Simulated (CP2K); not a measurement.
# CH3FOSSi (SMILES FC1(S)O[SiH2]1): AM1, part 2 of 2

CP2K 2026.2.

### 3 The distorted shape

Input file molecule.xyz:

```xyz
8

F      0.836783    -0.994574     1.283877
C      0.465909     0.060497     0.451571
S      0.114197     1.368661     1.196795
O     -1.051352    -0.637201     0.000849
Si    -0.134186    -0.197094    -1.309613
H     -0.618220     1.268625     2.174420
H      0.455006    -1.668772    -1.773967
H     -0.383034     0.803307    -2.137881
```

Input file qs.inp:

```
&GLOBAL
  PROJECT qs
  RUN_TYPE ENERGY_FORCE
  PRINT_LEVEL MEDIUM
&END GLOBAL

&FORCE_EVAL
  METHOD Quickstep
  &DFT
    ! Quickstep
    &QS
      METHOD AM1
      EPS_DEFAULT 1.0E-10
      &SE
        &COULOMB
          CUTOFF [angstrom] 50
          RC_RANGE [angstrom] 0
        &END COULOMB
        &EXCHANGE
          CUTOFF [angstrom] 50
          RC_RANGE [angstrom] 0
        &END EXCHANGE
      &END SE
    &END QS
    &POISSON
      PERIODIC NONE
      POISSON_SOLVER ANALYTIC
    &END POISSON
    &SCF
      SCF_GUESS ATOMIC
      EPS_SCF 1.0E-06
      MAX_SCF 40
      &OT
        MINIMIZER DIIS
        PRECONDITIONER FULL_ALL
      &END OT
      &OUTER_SCF
        EPS_SCF 1.0E-06
        MAX_SCF 5
      &END OUTER_SCF
    &END SCF
    &PRINT
      &MOMENTS
        PERIODIC F
        REFERENCE COM
        MAX_MOMENT 1
      &END MOMENTS
      &MO_CUBES
        NLUMO 1
        NHOMO -1
        WRITE_CUBE F
      &END MO_CUBES
      &HIRSHFELD OFF
      &END HIRSHFELD
    &END PRINT
  &END DFT
  &SUBSYS
    &CELL
      ABC 17.9 19 20.3
      PERIODIC NONE
    &END CELL
    &TOPOLOGY
      COORD_FILE_NAME molecule.xyz
      COORD_FILE_FORMAT XYZ
      &CENTER_COORDINATES
      &END CENTER_COORDINATES
    &END TOPOLOGY
  &END SUBSYS
  ! extra output
  &PRINT
    &FORCES ON
    &END FORCES
  &END PRINT
&END FORCE_EVAL
```

Run with:

```
OMP_NUM_THREADS=1 cp2k.psmp -i qs.inp -o qs.out
```

Standard output:

```text
CP2K| version string:                                       CP2K version 2026.2
 CP2K| Input file name                                                    qs.inp

 GLOBAL| Basis set file name                                           BASIS_SET
 GLOBAL| Potential file name                                           POTENTIAL
 GLOBAL| Coordinate file name                                       molecule.xyz
 GLOBAL| Method name                                                        CP2K
 GLOBAL| Project name                                                         qs
 GLOBAL| Run type                                                   ENERGY_FORCE
 GLOBAL| FFT library                                                       FFTW3
 GLOBAL| Diagonalization library                                       ScaLAPACK
 GLOBAL| Global print level                                               MEDIUM
 GLOBAL| Total number of message passing processes                             1
 GLOBAL| Number of threads for this process                                    1
 GLOBAL| CPU model name                                                  UNKNOWN

 CELL| Volume [angstrom^3]:                                          6904.030000
 CELL| Vector a [angstrom]:      17.900     0.000     0.000   |a| =    17.900000
 CELL| Vector b [angstrom]:       0.000    19.000     0.000   |b| =    19.000000
 CELL| Vector c [angstrom]:       0.000     0.000    20.300   |c| =    20.300000
 CELL| Angle (b,c), alpha [degree]:                                    90.000000
 CELL| Angle (a,c), beta  [degree]:                                    90.000000
 CELL| Angle (a,b), gamma [degree]:                                    90.000000
 CELL| Numerically orthorhombic:                                             YES
 CELL| Periodicity                                                          NONE

 GENERATE|  Preliminary Number of Bonds generated:                             0
 GENERATE|  Achieved consistency in connectivity generation.

                                   2008 - 2015

 SEMIEMPIRICAL|                             Coulomb Integral cutoff/taper values
 SEMIEMPIRICAL| Cutoff [a.u.]                                             94.486
 SEMIEMPIRICAL| Taper  [a.u.]                                             94.486
 SEMIEMPIRICAL| Range  [a.u.]                                              0.000

 SEMIEMPIRICAL|                            Exchange Integral cutoff/taper values
 SEMIEMPIRICAL| Cutoff [a.u.]                                             94.486
 SEMIEMPIRICAL| Taper  [a.u.]                                             94.486
 SEMIEMPIRICAL| Range  [a.u.]                                              0.000

 ATOMIC KIND INFORMATION

  1. Atomic kind: F                                     Number of atoms:       1

     Orbital Basis Set                                           Fluorine_STO-6G

       Number of orbital shell sets:                                           2
       Number of orbital shells:                                               2
       Number of primitive Cartesian functions:                               12
       Number of Cartesian basis functions:                                    4
       Number of spherical basis functions:                                    4
       Norm type:                                                              2

     AE Potential information for                                       Fluorine
       Gaussian exponent of the core charge distribution:               3.858025
       Electronic configuration (s p d ...):                       2   5   0   0

  2. Atomic kind: C                                     Number of atoms:       1

     Orbital Basis Set                                             Carbon_STO-6G

       Number of orbital shell sets:                                           2
       Number of orbital shells:                                               2
       Number of primitive Cartesian functions:                               12
       Number of Cartesian basis functions:                                    4
       Number of spherical basis functions:                                    4
       Norm type:                                                              2

     AE Potential information for                                         Carbon
       Gaussian exponent of the core charge distribution:               3.373250
       Electronic configuration (s p d ...):                       2   2   0   0

  3. Atomic kind: S                                     Number of atoms:       1

     Orbital Basis Set                                             Sulfur_STO-6G

       Number of orbital shell sets:                                           2
       Number of orbital shells:                                               2
       Number of primitive Cartesian functions:                               12
       Number of Cartesian basis functions:                                    4
       Number of spherical basis functions:                                    4
       Norm type:                                                              2

     AE Potential information for                                         Sulfur
       Gaussian exponent of the core charge distribution:               1.922338
       Electronic configuration (s p d ...):                       2   4   0   0

  4. Atomic kind: O                                     Number of atoms:       1

     Orbital Basis Set                                             Oxygen_STO-6G

[... 117 lines left out ...]
  eps_taylor     :   0.10000E-15                  max_taylor     :             4
  ----------------------------------- OT ---------------------------------------

  Step     Update method      Time    Convergence         Total energy    Change
  ------------------------------------------------------------------------------
     1 OT DIIS     0.15E+00    0.0     0.32949808       -40.8431746547 -4.08E+01
     2 OT DIIS     0.15E+00    0.0     0.18342411       -43.4483802121 -2.61E+00
     3 OT DIIS     0.15E+00    0.0     0.11759942       -44.3643928692 -9.16E-01
[... 36 lines of this table left out ...]
    40 OT DIIS     0.15E+00    0.0     0.00051938       -45.9139661192 -6.27E-05

  Leaving inner SCF loop after reaching    40 steps.

  Core-core repulsion energy [eV]:                           2190.62942494186746
  Core Hamiltonian energy [eV]:                             -2044.15245160293216
  Two-electron integral energy [eV]:                        -2791.71905957167883
  Electronic energy [eV]:                                   -3440.01198138877180

  Total energy [eV]:                                        -1249.38255644690412

  Atomic reference energy [eV]:                              1249.29915484997468
  Heat of formation [kcal/mol]:                                -1.92328666762584

  outer SCF iter =    1 RMS gradient =   0.52E-03 energy =        -45.9139661192

  ----------------------------------- OT ---------------------------------------
  Minimizer      : DIIS                : direct inversion
                                         in the iterative subspace
                                         using   7 DIIS vectors
                                         safer DIIS on
  Preconditioner : FULL_ALL            : diagonalization, state selective
  Precond_solver : DEFAULT
  stepsize       :    0.15000000                  energy_gap     :    0.08000000
  eps_taylor     :   0.10000E-15                  max_taylor     :             4
  ----------------------------------- OT ---------------------------------------

  Step     Update method      Time    Convergence         Total energy    Change
  ------------------------------------------------------------------------------
     1 OT DIIS     0.15E+00    0.0     0.00371719       -45.9140717450 -1.06E-04
     2 OT DIIS     0.15E+00    0.0     0.00227305       -45.9146462164 -5.74E-04
     3 OT DIIS     0.15E+00    0.0     0.00047063       -45.9150007537 -3.55E-04
[... 5 lines of this table left out ...]
     9 OT DIIS     0.15E+00    0.0     0.00000042       -45.9150205436 -2.28E-10

  *** SCF run converged in     9 steps ***

  Core-core repulsion energy [eV]:                           2190.62942494186746
  Core Hamiltonian energy [eV]:                             -2043.84415792985715
  Two-electron integral energy [eV]:                        -2792.39303160870895
  Electronic energy [eV]:                                   -3440.04067373421140

  Total energy [eV]:                                        -1249.41124879234394

  Atomic reference energy [eV]:                              1249.29915484997468
  Heat of formation [kcal/mol]:                                -2.58494792447712

  outer SCF iter =    2 RMS gradient =   0.42E-06 energy =        -45.9150205436
  outer SCF loop converged in   2 iterations or   49 steps

 POPULATION ANALYSIS

  # Atom   Element   Kind        Atomic population                    Net charge
       1      F         1                 7.108865                     -0.108865
       2      C         2                 4.302715                     -0.302715
       3      S         3                 5.753850                      0.246150
[... 4 lines of this table left out ...]
       8      H         6                 1.224951                     -0.224951
 # Total charge                          30.000000                     -0.000000

 SE_DIPOLE| Dipole type                                             non-periodic
 SE_DIPOLE| Moment [a.u.]          -0.22529094      -0.59052774       0.91207906
 SE_DIPOLE| Moment [Debye]         -0.57263240      -1.50097166       2.31827352
 SE_DIPOLE| Derivative [a.u.]       0.00000000       0.00000000       0.00000000

 *** WARNING in qs_scf_post_se.F:140 :: Printing of MO cube files not ***
 *** implemented for Semi-Empirical method.                           ***

 ENERGY| Total FORCE_EVAL ( QS ) energy [hartree]            -45.915020543565277

 FORCES| Atomic forces [hartree/bohr]
 FORCES|   Atom     x               y               z               |f|
 FORCES|      1  5.87682701E-03  1.08867574E-02 -4.22252519E-02   4.40003464E-02
 FORCES|      2 -3.90244745E-02 -1.29829550E-01  1.47798001E-02   1.36371053E-01
 FORCES|      3  1.24666840E-02  1.32385491E-01  1.00665066E-03   1.32974997E-01
[... 5 lines of this table left out ...]
 FORCES| Sum    -2.05391260E-15 -1.63757896E-15 -3.33066907E-16
 FORCES| Total atomic force                                       2.64785864E-15

 MEMORY| Estimated peak process memory [MiB]                                 139

 -------------------------------------------------------------------------------
 ----                             MULTIGRID INFO                            ----
 -------------------------------------------------------------------------------
 total grid count     :          4422              cutoff [a.u.]            1.00

 -------------------------------------------------------------------------------
 -                                                                             -
 -                                T I M I N G                                  -
 -                                                                             -
 -------------------------------------------------------------------------------
 SUBROUTINE                       CALLS  ASD         SELF TIME        TOTAL TIME
                                MAXIMUM       AVERAGE  MAXIMUM  AVERAGE  MAXIMUM
 CP2K                                 1  1.0    0.003    0.003    0.412    0.412
 qs_forces                            1  2.0    0.000    0.000    0.403    0.403
 qs_energies                          1  3.0    0.000    0.000    0.401    0.401
 scf_env_do_scf                       1  4.0    0.000    0.000    0.398    0.398
 scf_env_do_scf_inner_loop           49  5.0    0.003    0.003    0.388    0.388
 qs_scf_new_mos                      49  6.0    0.000    0.000    0.352    0.352
 qs_scf_loop_do_ot                   49  7.0    0.000    0.000    0.352    0.352
 ot_scf_mini                         49  8.0    0.000    0.000    0.336    0.336
 dbcsr_multiply_generic            1099 11.3    0.019    0.019    0.306    0.306
 ot_mini                             49  9.0    0.000    0.000    0.234    0.234
 qs_ot_get_derivative                49 10.0    0.000    0.000    0.183    0.183
 make_m2s                          2198 12.3    0.009    0.009    0.125    0.125
 qs_ot_get_derivative_diag           39 11.0    0.001    0.001    0.112    0.112
 multiply_cannon                   1099 12.3    0.054    0.054    0.088    0.088
 qs_ot_get_p                         51  8.9    0.000    0.000    0.075    0.075
 -------------------------------------------------------------------------------

 -------------------------------------------------------------------------------
```

It took 0.66 s on 1 thread of Arm Neoverse V1, shared host.

### 4 Results

This closing draws on all 2 parts.

Level: AM1.

| quantity | value |
| --- | --- |
| first shape: total energy | -45.99190 Eh |
| first shape: dipole moment | 2.80 D |
| first shape: heat of formation at this unrelaxed shape | -50.8 kcal/mol |
| first shape: largest force on an atom | 5.710 eV/Å |
| distorted shape: total energy | -45.91502 Eh |
| distorted shape: dipole moment | 2.82 D |
| distorted shape: heat of formation at this unrelaxed shape | -2.6 kcal/mol |
| distorted shape: largest force on an atom | 7.012 eV/Å |
| energy change with the atoms displaced | 2.092 eV |

In words: With the atoms displaced the energy rises by 2.09 eV (48 kcal/mol). The first shape isn't relaxed at this level, so the change isn't measured from a minimum. The largest force (first shape) is 5.71 eV/Å: the shape isn't a stationary point for this species at this level.
